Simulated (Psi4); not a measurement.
**CAM-B3LYP/aug-cc-pVTZ run of H2 (hydrogen)**

What is the vertical singlet–triplet gap of H2 (hydrogen) at CAM-B3LYP/aug-cc-pVTZ? 

The results are computed with Psi4 1.11.

9 further runs of the same task are left out: 7 that didn't finish, 2 set aside as unsound or not needed.

## 1. The structure to begin with

H2 has 2 atoms, charge 0, and is taken as a singlet. SMILES: `[H][H]`. The shape is that of a PBE0-D4/def2-TZVP optimisation.

Bond lengths: H1–H2 0.746 Å.

## 2. Energy and gradient at CAM-B3LYP/aug-cc-pVTZ

Contents of h2.xyz:

```xyz
2
H2
H      0.319300    -0.099200     0.165500
H     -0.319300     0.099200    -0.165500
```

Contents of run.py:

```python
import psi4

psi4.set_memory(1600000000)
psi4.set_num_threads(1)
psi4.set_output_file('h2.out', False)

with open('h2.xyz') as f:
    atoms = ''.join(f.readlines()[2:])
molecule = psi4.geometry('0 1\n' + atoms + 'symmetry c1\nno_reorient\nno_com')

options = {'reference': 'rks', 'puream': True, 'e_convergence': 1e-09, 'd_convergence': 1e-08, 'scf_type': 'pk', 'dft_radial_points': 99, 'dft_spherical_points': 590}
psi4.set_options(options)

e, wfn = psi4.gradient("cam-b3lyp/aug-cc-pVTZ", molecule=molecule, return_wfn=True)
psi4.oeprop(wfn, "MAYER_INDICES", "DIPOLE", "LOWDIN_CHARGES", title="CAM-B3LYP")
print('gradient / Eh bohr^-1')
print(e.np.round(6))
print(f'energy = {wfn.energy():.10f} Eh')
```

Started as:

```
$ python run.py
```

h2.out:

```text
[...]
  Running in c1 symmetry.
[...]
  Nuclear repulsion =    0.709214241018519
[...]
  Multiplicity = 1
[...]
  Nalpha       = 1
  Nbeta        = 1
[...]
    Number of basis functions: 46
[...]
   @RKS iter   1:    -1.17012437387846   -2.63332e-01   1.14039e-03 ADIIS/DIIS
[...]
   @RKS iter   5:    -1.17160825144683   -9.87401e-11   6.30236e-09 DIIS
[...]
    Orbital Energies [Eh]
    ---------------------
    Doubly Occupied:
       1A     -0.499457
    Virtual:
       2A      0.034374     3A      0.035579     4A      0.137749
       5A      0.152482     6A      0.152482     7A      0.246679
       8A      0.261556     9A      0.261556    10A      0.355616
      11A      0.366680    12A      0.651470    13A      0.702356
      14A      0.702356    15A      0.808943    16A      0.808943
      17A      0.812784    18A      0.812784    19A      0.818558
      20A      0.960562    21A      0.969964    22A      0.969964
      23A      0.985351    24A      0.985351    25A      1.388514
[...]
  @RKS Final Energy:    -1.17160825144683
   => Energetics <=
    Nuclear Repulsion Energy =              0.7092142410185192
    One-Electron Energy =                  -2.4945100885344682
    Two-Electron Energy =                   1.0355425229119788
    DFT Exchange-Correlation Energy =      -0.4218549268428607
    Empirical Dispersion Energy =           0.0000000000000000
    VV10 Nonlocal Energy =                  0.0000000000000000
    Total Energy =                         -1.1716082514468309
[...]
  -Total Gradient:
     Atom            X                  Y                   Z
    ------   -----------------  -----------------  -----------------
       1        0.000432802475    -0.000134462905     0.000224330753
       2       -0.000432802475     0.000134462905    -0.000224330753
[...]
 Multipole Moments:
 ------------------------------------------------------------------------------------
     Multipole            Electronic (a.u.)      Nuclear  (a.u.)        Total (a.u.)
 ------------------------------------------------------------------------------------
 L = 1.  Multiply by 2.5417464519 to convert [e a0] to [Debye]
 Dipole X            :          0.0000000            0.0000000            0.0000000
 Dipole Y            :         -0.0000000            0.0000000           -0.0000000
 Dipole Z            :          0.0000000            0.0000000            0.0000000
 Magnitude           :                                                    0.0000000
[...]
```

Standard output:

```text
gradient / Eh bohr^-1
[[ 0.000433 -0.000134  0.000224]
 [-0.000433  0.000134 -0.000224]]
energy = -1.1716082514 Eh
```

It took 1.9 s on 1 thread of AMD EPYC 9R45 (Zen 5), shared host; peak memory 0.36 GiB.

## 3. The triplet, same level

Contents of job.dat:

```
memory 1.6 GB

molecule {
  0 3
  H      0.319300    -0.099200     0.165500
  H     -0.319300     0.099200    -0.165500
  symmetry c1
}

set {
  basis aug-cc-pVTZ
  reference uks
  puream true
  e_convergence 1e-09
  d_convergence 1e-08
  scf_type pk
  dft_radial_points 99
  dft_spherical_points 590
  maxiter 100
}

e, wfn = gradient("cam-b3lyp", return_wfn=True)
oeprop(wfn, "MAYER_INDICES", "QUADRUPOLE", "LOWDIN_CHARGES", title="CAM-B3LYP")
print_variables()
```

Started as:

```
$ psi4 job.dat job.out -n 1
```

job.out:

```text
[...]
  Running in c1 symmetry.
[...]
  Nuclear repulsion =    0.709214241018519
[...]
  Multiplicity = 3
[...]
  Nalpha       = 2
  Nbeta        = 0
[...]
    Number of basis functions: 46
[...]
   @UKS iter   1:    -0.74949297952229    1.57300e-01   2.95037e-03 ADIIS/DIIS
[...]
   @UKS iter   7:    -0.78605243002533   -1.82987e-10   9.65711e-09 DIIS
[...]
   @S^2 Observed:                2.000000000E+00
[...]
    Orbital Energies [Eh]
    ---------------------
    Alpha Occupied:
       1A     -0.751676     2A     -0.162007
    Alpha Virtual:
       3A      0.010386     4A      0.061705     5A      0.107279
       6A      0.107279     7A      0.200045     8A      0.229823
       9A      0.229823    10A      0.301300    11A      0.302284
      12A      0.568972    13A      0.641993    14A      0.641993
      15A      0.684756    16A      0.684756    17A      0.743987
      18A      0.743987    19A      0.746651    20A      0.895986
      21A      0.916559    22A      0.916560    23A      0.931753
      24A      0.931753    25A      1.253352    26A      1.688530
[...]
  @UKS Final Energy:    -0.78605243002533
   => Energetics <=
    Nuclear Repulsion Energy =              0.7092142410185193
    One-Electron Energy =                  -1.8424062451202947
    Two-Electron Energy =                   0.7161397655376500
    DFT Exchange-Correlation Energy =      -0.3690001914612072
    Empirical Dispersion Energy =           0.0000000000000000
    VV10 Nonlocal Energy =                  0.0000000000000000
    Total Energy =                         -0.7860524300253328
[...]
  -Total Gradient:
     Atom            X                  Y                   Z
    ------   -----------------  -----------------  -----------------
       1       -0.266916234401     0.000000000000     0.000000000000
       2        0.266916234401    -0.000000000000     0.000000000000
[...]
 Multipole Moments:
 ------------------------------------------------------------------------------------
     Multipole            Electronic (a.u.)      Nuclear  (a.u.)        Total (a.u.)
 ------------------------------------------------------------------------------------
 L = 1.  Multiply by 2.5417464519 to convert [e a0] to [Debye]
 Dipole X            :          0.0000000            0.0000000            0.0000000
 Dipole Y            :         -0.0000000            0.0000000           -0.0000000
 Dipole Z            :          0.0000000            0.0000000            0.0000000
 Magnitude           :                                                    0.0000000
 L = 2.  Multiply by 1.3450342976 to convert [e a0^2] to [Debye ang]
 Quadrupole XX       :         -7.8237838            0.9940657           -6.8297181
 Quadrupole XY       :         -0.0000000            0.0000000           -0.0000000
[...]
```

Run time: 2.9 s. Hardware: 1 thread of AMD EPYC 9R45 (Zen 5), shared host; peak memory 0.37 GiB.

## 4. What came out

Level: CAM-B3LYP/aug-cc-pVTZ.

```
                                        quantity        value
                           singlet: total energy  -1.17161 Eh
                          singlet: dipole moment       0.00 D
                            singlet: HOMO energy    -13.59 eV
                            singlet: LUMO energy      0.94 eV
                          singlet: HOMO–LUMO gap     14.53 eV
               singlet: largest force on an atom   0.026 eV/Å
                           triplet: total energy  -0.78605 Eh
                          triplet: dipole moment       0.00 D
     triplet: HOMO energy (highest over α and β)     -4.41 eV
                                   triplet: ⟨S²⟩        2.000
               triplet: largest force on an atom  13.725 eV/Å
vertical energy of the triplet above the singlet    10.492 eV
```

At this shape the triplet lies 10.49 eV (242 kcal/mol) above the singlet.
